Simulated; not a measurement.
# ZrC (NiAs type): from the first guess to the electronic structure

Aim: bring ZrC (NiAs type) to zero pressure, then compute its bands, density of states and charges. The start comes from a prototype table, not from a measured structure.

Method: DFT PBEsol, scalar-relativistic, plane waves, PAW.

## Step 1: Starting point

It takes space group P6_3/mmc (No. 194, hexagonal). Conventional cell: a = 3.440 Å, b = 3.440 Å, c = 4.795 Å, α = 90.00°, β = 90.00°, γ = 120.00°. Zr (site symmetry -3m) is surrounded by 6 C at 2.32 Å and 2 Zr at 2.40 Å. Around C (site symmetry -6m2) lie 6 Zr at 2.32 Å.

Coordinates:

```xyz
4
Lattice="3.4404 0.0000 0.0000 -1.7202 2.9794 0.0000 0.0000 0.0000 4.7950" Properties=species:S:1:pos:R:3 pbc="T T T"
Zr    0.0000    0.0000    0.0000
Zr    0.0000    0.0000    2.3975
C     0.0000    1.9863    1.1988
C     1.7202    0.9931    3.5963
```

## Step 2: Relaxing cell and atoms

File input.yaml:

```yaml
crystal:
  lattice:
    - [3.4403688619, 0.0, 0.0]
    - [-1.7201844309, 2.9794468328, 0.0]
    - [0.0, 0.0, 4.7950319258]
  atoms:
    - { symbol: Zr, position: [0.0, 0.0, 0.0] }
    - { symbol: Zr, position: [0.0, 0.0, 0.5] }
    - { symbol: C, position: [0.3333333333, 0.6666666667, 0.25] }
    - { symbol: C, position: [0.6666666667, 0.3333333333, 0.75] }
basis:
  ecutwfc: 420
  ecutrho_ratio: 4
kpoints:
  mp_grid: { grid: [10, 10, 6] }
hamiltonian:
  xc: pbesol
scf:
  occupations: { method: gaussian, width: 0.05 }
output:
  forces: true
  stress: true
  eigenvalues: true
relax:
  f_tol: 0.01
  max_steps: 60
  cell: { stress_tol: 0.04 }
```

The run is started by

```console
> dft run input.yaml --threads 4 --pin off --max-ram 4096MiB --backend cpu --events-out ev --progress --plain --runs-dir out
```

Standard output:

```text
Warning: RAYON_NUM_THREADS=4 ignored (pool sized by the plan → 4); use --threads N
Engine: dft, aarch64-unknown-linux-gnu
Pseudopotentials: kind: paw
Pseudopotential: Zr, paw, valence charge 12, recommended cutoff 420 eV (normal), Zr.paw
Pseudopotential: C, paw, valence charge 4, recommended cutoff 420 eV (normal), C.paw
Functional definition: PBEsol
  exchange = pbesol_x
  correlation = pbesol_c
Crystal: 4 atoms, lattice volume = 49.151 Å³
Basis set: ecut = 420 eV, 941 PW (Γ), exchange–correlation on 48×48×72 points (8 copies of the dense FFT grid, shifted against one another)
Bands: 20, of which v1, the nominal top of the filled ones, is band 16 counted from 1 (15 counted from 0)
Symmetry: 24 space group operations
Space group: P63/mmc (ITA 194), of the structure as read, at distance tolerance 3.7e-5 Å
k-points: 56 of 600
Non-local potential: Zr, projectors of the file, l = 0: 3, l = 1: 2, l = 2: 2, l = 3: 2
Non-local potential: C, projectors of the file, l = 0: 2, l = 1: 2, l = 2: 1
PAW form: soft (Blöchl's): semilocal exchange-correlation on the pseudo side does not see the compensation charge
PAW frozen core: Zr, regenerated for the run's functional, and the local potential with it (the file was generated under x = pbe(κ = 0.804, μ = 0.2195149727645171), c = pbe(β = 0.06672455060314922))
PAW frozen core: C, regenerated for the run's functional, and the local potential with it (the file was generated under x = pbe(κ = 0.804, μ = 0.2195149727645171), c = pbe(β = 0.06672455060314922))
PAW one-centre angular grid: Zr, 590 points (default); XC on 64 Gauss nodes
PAW one-centre angular grid: C, 110 points (default); XC on 64 Gauss nodes
Initial density: superposition of atomic densities (neutral atoms: chi_scale 0, normalization atom), corrected by the library's trained network
Initial wavefunctions: pseudopotential atomic-orbital guess
Functional: x = pbesol(κ = 0.804, μ = 0.12345679012345678), c = pbesol(β = 0.046)
SCF iter   1: F=—  HF=-8748.923054 eV  |F-HF|=—  |Δ(HF+E_count)|=         —  Δρ=1.77e-2  dr2=2.01e-1  ethr=1.77e-3  ⟨swp⟩=5.2  Hψ=5225  notcnv=0
preconditioner: auto → Kerker (q_TF=auto, 2.540 Å⁻¹)  [metal: Δε(μ)=0.023 eV  Ē_g=15.166 eV  σ=0.050 eV  W_gap=0.25  n_scr=20 (ndim 8)  ℏωp=27.2 eV  f_vac=0.000  D(μ)=3.77/eV (n_scr^D=40)]
SCF iter   2: F=—  HF=-8748.881950 eV  |F-HF|=—  |Δ(HF+E_count)|=   4.11e-2  Δρ=5.16e-3  dr2=7.42e-3  ethr=6.28e-4  ⟨swp⟩=2.0  Hψ=1781  notcnv=0  defer=2
SCF iter   3: F=—  HF=-8748.880343 eV  |F-HF|=—  |Δ(HF+E_count)|=   1.61e-3  Δρ=2.43e-3  dr2=1.48e-3  ethr=2.32e-5  ⟨swp⟩=1.4  Hψ=1232  notcnv=0  defer=2
SCF iter   4: F=—  HF=-8748.880072 eV  |F-HF|=—  |Δ(HF+E_count)|=   2.71e-4  Δρ=2.52e-4  dr2=1.63e-5  ethr=4.63e-6  ⟨swp⟩=2.1  Hψ=1923  notcnv=0  defer=2
SCF iter   5: F=—  HF=-8748.880062 eV  |F-HF|=—  |Δ(HF+E_count)|=   1.02e-5  Δρ=6.58e-5  dr2=2.36e-6  ethr=5.09e-8  ⟨swp⟩=2.0  Hψ=1476  notcnv=0  defer=2
SCF iter   6: F=-8748.880062 eV  HF=-8748.880062 eV  |F-HF|=2.38e-8  |Δ(HF+E_count)|=   3.06e-7  Δρ=1.07e-5  dr2=6.82e-8  ethr=3.13e-10  ⟨swp⟩=3.1  Hψ=4579  notcnv=0
SCF 1 converged in 6 iterations: F = -8748.880062 eV  dr2 = 6.82e-8
relax step   1: F+E_penalty+E_count = -8748.88006178 eV  Δ(F+E_penalty+E_count) = +0.000e0 eV  max|allowed force component| = 3.238e-16 eV/Å  Δτ_max = 0.0000 Å  P = +27.697 GPa  Ω = 49.151 Å³  (6 SCF iters, dr2 threshold 1.00e-7 eV, accepted)
Crystal: 4 atoms, lattice volume = 50.927 Å³
Basis set: ecut = 420 eV, 989 PW (Γ), exchange–correlation on 48×48×72 points (8 copies of the dense FFT grid, shifted against one another)
Initial density: handed on by an earlier stage of this run
Initial wavefunctions: those handed on with the density
iter 1 solved again at ethr=2.35e-4 eV; its pass at ethr=3.10e-3 eV (dr2=7.53e-2 eV) is discarded
SCF iter   1: F=—  HF=-8750.182409 eV  |F-HF|=—  |Δ(HF+E_count)|=         —  Δρ=1.07e-2  dr2=7.67e-2  ethr=2.35e-4  ⟨swp⟩=1.0  Hψ=7242  notcnv=0
preconditioner: auto → Kerker (q_TF=auto, 2.525 Å⁻¹)  [metal: Δε(μ)=0.020 eV  Ē_g=15.527 eV  σ=0.050 eV  W_gap=0.22  n_scr=22 (ndim 8)  ℏωp=27.0 eV  f_vac=0.000  D(μ)=2.94/eV (n_scr^D=22)]
SCF iter   2: F=—  HF=-8750.167019 eV  |F-HF|=—  |Δ(HF+E_count)|=   1.54e-2  Δρ=4.99e-3  dr2=1.20e-2  ethr=2.35e-4  ⟨swp⟩=2.3  Hψ=1620  notcnv=0
SCF iter   3: F=—  HF=-8750.163752 eV  |F-HF|=—  |Δ(HF+E_count)|=   3.27e-3  Δρ=1.89e-3  dr2=2.09e-3  ethr=3.75e-5  ⟨swp⟩=1.9  Hψ=1800  notcnv=0
SCF iter   4: F=—  HF=-8750.163155 eV  |F-HF|=—  |Δ(HF+E_count)|=   5.97e-4  Δρ=3.40e-4  dr2=5.92e-5  ethr=6.54e-6  ⟨swp⟩=2.7  Hψ=1861  notcnv=0
SCF iter   5: F=—  HF=-8750.163146 eV  |F-HF|=—  |Δ(HF+E_count)|=   9.39e-6  Δρ=6.52e-5  dr2=1.92e-6  ethr=1.85e-7  ⟨swp⟩=2.0  Hψ=1599  notcnv=0
SCF iter   6: F=-8750.163146 eV  HF=-8750.163146 eV  |F-HF|=1.74e-8  |Δ(HF+E_count)|=   2.29e-7  Δρ=1.06e-5  dr2=4.46e-8  ethr=1.25e-9  ⟨swp⟩=5.1  Hψ=4999  notcnv=0
SCF 2 converged in 6 iterations: F = -8750.163146 eV  dr2 = 4.46e-8
relax step   2: F+E_penalty+E_count = -8750.16314615 eV  Δ(F+E_penalty+E_count) = -1.283e0 eV  max|allowed force component| = 1.018e-16 eV/Å  Δτ_max = 0.0000 Å  P = +16.544 GPa  Ω = 50.927 Å³  energy of the carried Pulay correction = -3.010e-3 eV  (6 SCF iters, dr2 threshold 4.00e-7 eV, accepted)
Crystal: 4 atoms, lattice volume = 51.859 Å³
Basis set: ecut = 420 eV, 1025 PW (Γ), exchange–correlation on 48×48×72 points (8 copies of the dense FFT grid, shifted against one another)
iter 1 solved again at ethr=1.33e-4 eV; its pass at ethr=3.10e-3 eV (dr2=4.26e-2 eV) is discarded
SCF iter   1: F=—  HF=-8751.152419 eV  |F-HF|=—  |Δ(HF+E_count)|=         —  Δρ=8.06e-3  dr2=4.39e-2  ethr=1.33e-4  ⟨swp⟩=1.2  Hψ=7181  notcnv=0
preconditioner: auto → Kerker (q_TF=auto, 2.517 Å⁻¹)  [metal: Δε(μ)=0.040 eV  Ē_g=16.058 eV  σ=0.050 eV  W_gap=0.43  n_scr=22 (ndim 8)  ℏωp=27.3 eV  f_vac=0.000  D(μ)=2.79/eV (n_scr^D=22)]
SCF iter   2: F=—  HF=-8751.144126 eV  |F-HF|=—  |Δ(HF+E_count)|=   8.29e-3  Δρ=3.47e-3  dr2=5.27e-3  ethr=1.33e-4  ⟨swp⟩=2.1  Hψ=1498  notcnv=0
SCF iter   3: F=—  HF=-8751.142929 eV  |F-HF|=—  |Δ(HF+E_count)|=   1.20e-3  Δρ=1.49e-3  dr2=1.12e-3  ethr=1.65e-5  ⟨swp⟩=1.0  Hψ=1120  notcnv=0
SCF iter   4: F=—  HF=-8751.142633 eV  |F-HF|=—  |Δ(HF+E_count)|=   2.96e-4  Δρ=2.21e-4  dr2=2.54e-5  ethr=3.50e-6  ⟨swp⟩=2.8  Hψ=1920  notcnv=0
SCF iter   5: F=—  HF=-8751.142653 eV  |F-HF|=—  |Δ(HF+E_count)|=   1.92e-5  Δρ=5.94e-5  dr2=1.66e-6  ethr=7.94e-8  ⟨swp⟩=2.0  Hψ=1466  notcnv=0
SCF iter   6: F=-8751.142652 eV  HF=-8751.142652 eV  |F-HF|=7.12e-8  |Δ(HF+E_count)|=   1.07e-7  Δρ=1.34e-5  dr2=1.23e-7  ethr=1.25e-9  ⟨swp⟩=5.0  Hψ=4759  notcnv=0
SCF 3 converged in 6 iterations: F = -8751.142652 eV  dr2 = 1.23e-7
relax step   3: F+E_penalty+E_count = -8751.14265234 eV  Δ(F+E_penalty+E_count) = -9.795e-1 eV  max|allowed force component| = 2.498e-16 eV/Å  Δτ_max = 0.0000 Å  P = +10.818 GPa  Ω = 51.859 Å³  energy of the carried Pulay correction = -4.868e-3 eV  (6 SCF iters, dr2 threshold 4.00e-7 eV, accepted)
[... from here on, the SCF cycles and remarks between the steps are left out ...]
relax step   4: F+E_penalty+E_count = -8751.75482456 eV  Δ(F+E_penalty+E_count) = -6.122e-1 eV  max|allowed force component| = 6.569e-16 eV/Å  Δτ_max = 0.0000 Å  P = +5.685 GPa  Ω = 52.673 Å³  energy of the carried Pulay correction = -6.567e-3 eV  (6 SCF iters, dr2 threshold 4.00e-7 eV, accepted)
relax step   5: F+E_penalty+E_count = -8751.98510460 eV  Δ(F+E_penalty+E_count) = -2.303e-1 eV  max|allowed force component| = 7.228e-17 eV/Å  Δτ_max = 0.0000 Å  P = +1.408 GPa  Ω = 53.222 Å³  energy of the carried Pulay correction = -7.923e-3 eV  (5 SCF iters, dr2 threshold 4.00e-7 eV, accepted)
relax step   6: F+E_penalty+E_count = -8751.98891837 eV  Δ(F+E_penalty+E_count) = -3.814e-3 eV  max|allowed force component| = 4.718e-16 eV/Å  Δτ_max = 0.0000 Å  P = +0.109 GPa  Ω = 53.497 Å³  energy of the carried Pulay correction = -8.373e-3 eV  (4 SCF iters, dr2 threshold 4.00e-7 eV, accepted)
relax step   7: F+E_penalty+E_count = -8751.98890147 eV  Δ(F+E_penalty+E_count) = +1.690e-5 eV  max|allowed force component| = 2.128e-16 eV/Å  Δτ_max = 0.0000 Å  P = +0.001 GPa  Ω = 53.521 Å³  energy of the carried Pulay correction = -8.410e-3 eV  (4 SCF iters, dr2 threshold 1.77e-7 eV, accepted)
relax step   8: F+E_penalty+E_count = -8752.04257757 eV  Δ(F+E_penalty+E_count) = -5.368e-2 eV  max|allowed force component| = 1.758e-16 eV/Å  Δτ_max = 0.0000 Å  P = +0.843 GPa  Ω = 53.521 Å³  stress off target by 2.35e0 GPa  SCF on the basis re-selected at this cell (its energy is not comparable with the rows above)  (7 SCF iters)
relax step   9: F+E_penalty+E_count = -8752.04411428 eV  Δ(F+E_penalty+E_count) = -1.537e-3 eV  max|allowed force component| = 3.238e-16 eV/Å  Δτ_max = 0.0000 Å  P = +0.047 GPa  Ω = 53.707 Å³  energy of the carried Pulay correction = -2.318e-4 eV  (5 SCF iters, dr2 threshold 4.00e-7 eV, accepted)
relax step  10: F+E_penalty+E_count = -8752.04410982 eV  Δ(F+E_penalty+E_count) = +4.459e-6 eV  max|allowed force component| = 1.480e-16 eV/Å  Δτ_max = 0.0000 Å  P = +0.001 GPa  Ω = 53.718 Å³  energy of the carried Pulay correction = -2.450e-4 eV  (3 SCF iters, dr2 threshold 6.34e-8 eV, accepted)
iter 1 solved again at ethr=7.87e-8 eV; its pass at ethr=3.10e-3 eV (dr2=2.52e-5 eV) is discarded
SCF iter   1: F=—  HF=-8752.044363 eV  |F-HF|=—  |Δ(HF+E_count)|=         —  Δρ=2.34e-5  dr2=6.05e-8  ethr=7.87e-8  ⟨swp⟩=3.2  Hψ=7835  notcnv=0
preconditioner: auto → Resta (q_TF=auto, 2.503 Å⁻¹)  ε∞=3.8  [insulator: Δε(μ)=0.117 eV  Ē_g=15.958 eV  σ=0.050 eV  W_gap=0.68  n_scr=22 (ndim 8)  ℏωp=26.8 eV  f_vac=0.000  D(μ)=1.50/eV (n_scr^D=10)  ε∞_Penn≈3.8]
SCF iter   2: F=—  HF=-8752.044373 eV  |F-HF|=—  |Δ(HF+E_count)|=   9.98e-6  Δρ=1.24e-5  dr2=1.89e-8  ethr=1.89e-10  ⟨swp⟩=2.1  Hψ=1748  notcnv=0
SCF iter   3: F=—  HF=-8752.044373 eV  |F-HF|=—  |Δ(HF+E_count)|=   2.58e-8  Δρ=3.95e-6  dr2=9.63e-9  ethr=5.92e-11  ⟨swp⟩=2.0  Hψ=1565  notcnv=0
SCF iter   4: F=—  HF=-8752.044373 eV  |F-HF|=—  |Δ(HF+E_count)|=   1.44e-9  Δρ=7.04e-7  dr2=1.77e-10  ethr=3.01e-11  ⟨swp⟩=2.0  Hψ=1558  notcnv=0
SCF iter   5: F=—  HF=-8752.044373 eV  |F-HF|=—  |Δ(HF+E_count)|=  6.00e-11  Δρ=2.35e-7  dr2=3.71e-11  ethr=1.00e-12  ⟨swp⟩=5.7  Hψ=4596  notcnv=0
SCF iter   6: F=-8752.044373 eV  HF=-8752.044373 eV  |F-HF|=0.00e0  |Δ(HF+E_count)|=  5.46e-12  Δρ=6.05e-8  dr2=2.20e-12  ethr=1.00e-12  ⟨swp⟩=5.0  Hψ=4362  notcnv=0
SCF 11 converged in 6 iterations: F = -8752.044373 eV  dr2 = 2.20e-12
relax step  11: F+E_penalty+E_count = -8752.04437307 eV  Δ(F+E_penalty+E_count) = -2.632e-4 eV  max|allowed force component| = 2.498e-16 eV/Å  Δτ_max = 0.0000 Å  P = +0.002 GPa  Ω = 53.718 Å³  stress off target by 1.30e-2 GPa  SCF on the basis re-selected at this cell (its energy is not comparable with the rows above)  (6 SCF iters)
basis re-selected at this cell: Δ(F+E_penalty+E_count) = -2.632e-4 eV, ΔP = +0.001 GPa vs the last step (what re-selecting the basis moved, of the pressure what is left beyond the Pulay correction that the steps carried, after the strain that the cell walked since its last selection, with what the two solves' SCF thresholds leave and, on support functions, any second-order correction that the steps lacked; it is no measure of the basis error at this ecutwfc). This SCF's stress stands 1.30e-2 GPa from its target on what of the cell is left free (relax.cell.stress_tol is 4.00e-2 GPa) and its largest allowed force component is 2.50e-16 eV/Å (relax.f_tol is 1.00e-2 eV/Å): within both
SCF converged after 6 iterations
Free energy (F): -8752.044373 eV
Harris-Foulkes:  -8752.044373 eV  (|F-HF|=0.00e0)
Internal energy: -8752.042500 eV  (E = F + TS)
E sigma→0 (E₀):  -8752.043437 eV
Entropy (-TS):   -0.001873 eV (-0.468 meV/atom)
Fermi energy:    13.987633 eV
--- Per-component energies (eV) ---
  E_band       = -117.831492
  E_kinetic    = 843.606167
  E_local      = -1263.668058  (includes V_loc(G=0)·N_el)
  E_nonlocal   = 213.099847
  E_hartree    = 382.657377
  E_xc         = -418.619444
  E_vxc        = -502.369272  (∫ρ·V_xc dr)
  E_paw        = -5988.627208  (= ΣΔE_a)
  E_vpaw       = -173.814978  (= ΣTr[D̂ρ^β])
  E_aug_tail   = 0.000059  (compensation charges beyond the density's cutoff)
  E_ewald      = -2520.864883
  E_core_change = 0.373642  (= ΣΔE_core)
  E_smearing   = -0.001873  (= −TS)
  E_closure    = 0.000000  (closes the sum)
  Σ components = -8752.044373   (vs F -8752.044373, Δ=0.00e0)
--- Forces (eV/Å), atoms counted from 1 ---
  atom   1  Zr     0.00000000    -0.00000000     0.00000000
  atom   2  Zr     0.00000000     0.00000000    -0.00000000
  atom   3  C     -0.00000000    -0.00000000     0.00000000
  atom   4  C      0.00000000     0.00000000     0.00000000
  max |Σ_I F_I| component: 3.70e-17 eV/Å
--- Stress (GPa, compression-positive) ---
       -0.003398      -0.000000       0.000000
       -0.000000      -0.003398       0.000000
        0.000000       0.000000       0.012986
  P = ⅓ Tr σ = 0.0021 GPa (0.021 kbar)
--- Band table (eV; the first three rows and the last of 56) ---
  k-point 0: bands = ["-34.0070", "-33.8502", "-12.7956", "-11.8076", "-11.8076", "-11.6612", "-11.6612", "-11.4283", "3.0958", "5.8274", "9.2097", "11.7863", "11.7863", "12.7223", "14.8657", "15.4188", "15.4188", "15.7721", "15.7721", "15.8614"]
  k-point 1: bands = ["-33.9967", "-33.8609", "-12.7120", "-11.7979", "-11.7979", "-11.6712", "-11.6712", "-11.5294", "3.2383", "5.5349", "9.5725", "11.9091", "11.9091", "12.6362", "14.5663", "14.5663", "14.9475", "15.8980", "15.8980", "16.6663"]
  k-point 2: bands = ["-33.9684", "-33.8900", "-12.4785", "-11.7975", "-11.7715", "-11.7715", "-11.6983", "-11.6983", "3.6373", "4.9030", "10.4002", "12.1835", "12.2709", "12.2709", "13.6326", "13.6326", "15.4885", "16.2561", "16.2561", "17.1057"]
  k-point 55: bands = ["-33.8398", "-33.8398", "-12.2907", "-12.2907", "-12.1537", "-12.1537", "-11.9776", "-11.9776", "5.2448", "5.2448", "10.5479", "10.5479", "11.7002", "11.7002", "12.6012", "12.6012", "15.8889", "15.8889", "17.9771", "17.9771"]
--- Relaxed structure (9 steps of the walk, 9 accepted, 2 SCFs on fresh bases) ---
  F+E_penalty+E_count = -8752.04437307 eV   max|allowed force component| = 2.498e-16 eV/Å   (the final SCF, on the basis selected at the relaxed cell)
  cell:  # Å, volume = 53.7178 Å³
    - [3.271134758445713, -2.7447400161244127e-11, 0.0]
    - [-1.6355673791990861, 2.8328858000299846, 0.0]
    - [0.0, 0.0, 5.796831817969854]
  atoms:
    - { symbol: Zr, position: [1.4833888626818925e-34, 1.818014642510121e-34, 8.400418122650291e-37] }
    - { symbol: Zr, position: [2.872331024733404e-34, 2.3566856477075046e-34, 0.49999999999999994] }
    - { symbol: C, position: [0.33333333333333326, 0.6666666666666665, 0.24999999999999997] }
    - { symbol: C, position: [0.6666666666666665, 0.3333333333333332, 0.75] }
```

Wall time 19 s (4 threads of an Arm CPU, shared host); peak memory 0.46 GiB.

How the relaxation went:

```
step  energy from step 1 (meV/atom)  largest force component (eV/Å)  pressure (GPa)  volume (Å³/atom)
   1                            0.0                           0.000           27.70            12.288
   2                         -320.8                           0.000           16.54            12.732
   3                         -565.6                           0.000           10.82            12.965
   4                         -718.7                           0.000            5.68            13.168
   5                         -776.3                           0.000            1.41            13.306
   6                         -777.2                           0.000            0.11            13.374
   7                         -777.2                           0.000            0.00            13.380
   8                         -790.6                           0.000            0.84            13.380
   9                         -791.0                           0.000            0.05            13.427
  10                         -791.0                           0.000            0.00            13.429
  11                         -791.1                           0.000            0.00            13.429
```

Step 1 is the start. Step 8 repeats a cell on a basis chosen anew, so the energy can jump there without a move. Step 11 repeats the geometry before it on a plane-wave basis chosen anew for the final cell, which shifts the energy by -0.1 meV/atom. The run keeps the 24 symmetry operations that it found, so it can't reach a distortion that breaks them.

Result: volume 13.429 Å³/atom, pressure 0.00 GPa, metallic.

## Step 3: Full relaxation once more, on the mesh of the new cell

input.yaml, as its differences from that of step 2:

```diff
@@ -2,5 +2,5 @@
   lattice:
-    - [3.4403688619, 0.0, 0.0]
-    - [-1.7201844309, 2.9794468328, 0.0]
-    - [0.0, 0.0, 4.7950319258]
+    - [3.2711347584, 0.0, 0.0]
+    - [-1.6355673792, 2.8328858, 0.0]
+    - [0.0, 0.0, 5.796831818]
   atoms:
@@ -14,3 +14,3 @@
 kpoints:
-  mp_grid: { grid: [10, 10, 6] }
+  mp_grid: { grid: [12, 12, 6] }
 hamiltonian:
@@ -25,3 +25,3 @@
   f_tol: 0.01
-  max_steps: 60
+  max_steps: 30
   cell: { stress_tol: 0.04 }
```

The run is started by

```console
> dft run input.yaml --threads 4 --pin off --max-ram 4096MiB --backend cpu --events-out ev --progress --plain --runs-dir out
```

Standard output, shortened:

```text
Warning: RAYON_NUM_THREADS=4 ignored (pool sized by the plan → 4); use --threads N
[...]
Pseudopotentials: kind: paw
Pseudopotential: Zr, paw, valence charge 12, recommended cutoff 420 eV (normal), Zr.paw
Pseudopotential: C, paw, valence charge 4, recommended cutoff 420 eV (normal), C.paw
Functional definition: PBEsol
[...]
Crystal: 4 atoms, lattice volume = 53.718 Å³
Basis set: ecut = 420 eV, 1087 PW (Γ), exchange–correlation on 48×48×80 points (8 copies of the dense FFT grid, shifted against one another)
Bands: 20, of which v1, the nominal top of the filled ones, is band 16 counted from 1 (15 counted from 0)
Symmetry: 24 space group operations
Space group: P63/mmc (ITA 194), of the structure as read, at distance tolerance 3.8e-5 Å
k-points: 76 of 864
[...]
SCF iter   1: F=—  HF=-8752.066987 eV  |F-HF|=—  |Δ(HF+E_count)|=         —  Δρ=1.19e-2  dr2=1.10e-1  ethr=1.77e-3  ⟨swp⟩=4.7  Hψ=6454  notcnv=0
[...]
  P = ⅓ Tr σ = 0.0162 GPa (0.162 kbar)
--- Band table (eV; the first three rows and the last of 76) ---
  k-point 0: bands = ["-34.0197", "-33.8623", "-12.8084", "-11.8212", "-11.8212", "-11.6743", "-11.6743", "-11.4382", "3.0932", "5.8262", "9.2022", "11.7768", "11.7768", "12.7139", "14.8607", "15.4155", "15.4155", "15.7584", "15.7584", "15.8512"]
[...]
--- Relaxed structure (3 steps of the walk, 2 accepted, 1 SCFs on fresh bases) ---
  F+E_penalty+E_count = -8752.04384140 eV   max|allowed force component| = 3.331e-16 eV/Å   (the final SCF, on the basis selected at the relaxed cell)
  cell:  # Å, volume = 53.7398 Å³
    - [3.272494126369156, 0.0, 0.0]
    - [-1.636247063184578, 2.834063047171052, 0.0]
    - [0.0, 0.0, 5.794391658650329]
  atoms:
    - { symbol: Zr, position: [-5.150718945542194e-36, 6.804006254668891e-35, 0.0] }
    - { symbol: Zr, position: [-5.375225913967735e-36, 6.79072798583558e-35, 0.5000000000000001] }
    - { symbol: C, position: [0.33333333333333337, 0.6666666666666667, 0.25000000000000006] }
    - { symbol: C, position: [0.6666666666666667, 0.33333333333333337, 0.7500000000000001] }
```

It took 9.1 s on 4 threads of an Arm CPU, shared host; peak memory 0.47 GiB.

The steps of the relaxation:

```
step  energy from step 1 (meV/atom)  largest force component (eV/Å)  pressure (GPa)  volume (Å³/atom)
   1                            0.0                           0.000            0.09            13.429
   2                            0.1                           0.000           -0.14            13.449
   3                            0.0                           0.000            0.02            13.435
   4                            0.0                           0.000            0.02            13.435
```

Step 1 is the start. Step 2 was tried and not accepted. Step 4 repeats the geometry before it on a plane-wave basis chosen anew for the final cell, which leaves the energy as it was. The run keeps the 24 symmetry operations that it found, so it can't reach a distortion that breaks them.

Result: volume 13.435 Å³/atom, pressure 0.02 GPa, a metal on this mesh.

## Step 4: The cell, before and after

The cell before and after:

| cell as typed | before | after | change |
| --- | --- | --- | --- |
| a (Å) | 3.440 | 3.272 | -4.9 % |
| b (Å) | 3.440 | 3.272 | -4.9 % |
| c (Å) | 4.795 | 5.794 | +20.8 % |
| volume (Å³/atom) | 12.288 | 13.435 | +9.3 % |
| shortest distance (Å) | 2.320 | 2.381 | +2.6 % |
| space group | P6_3/mmc | P6_3/mmc | same |

(Part 1 of 2 ends here.)
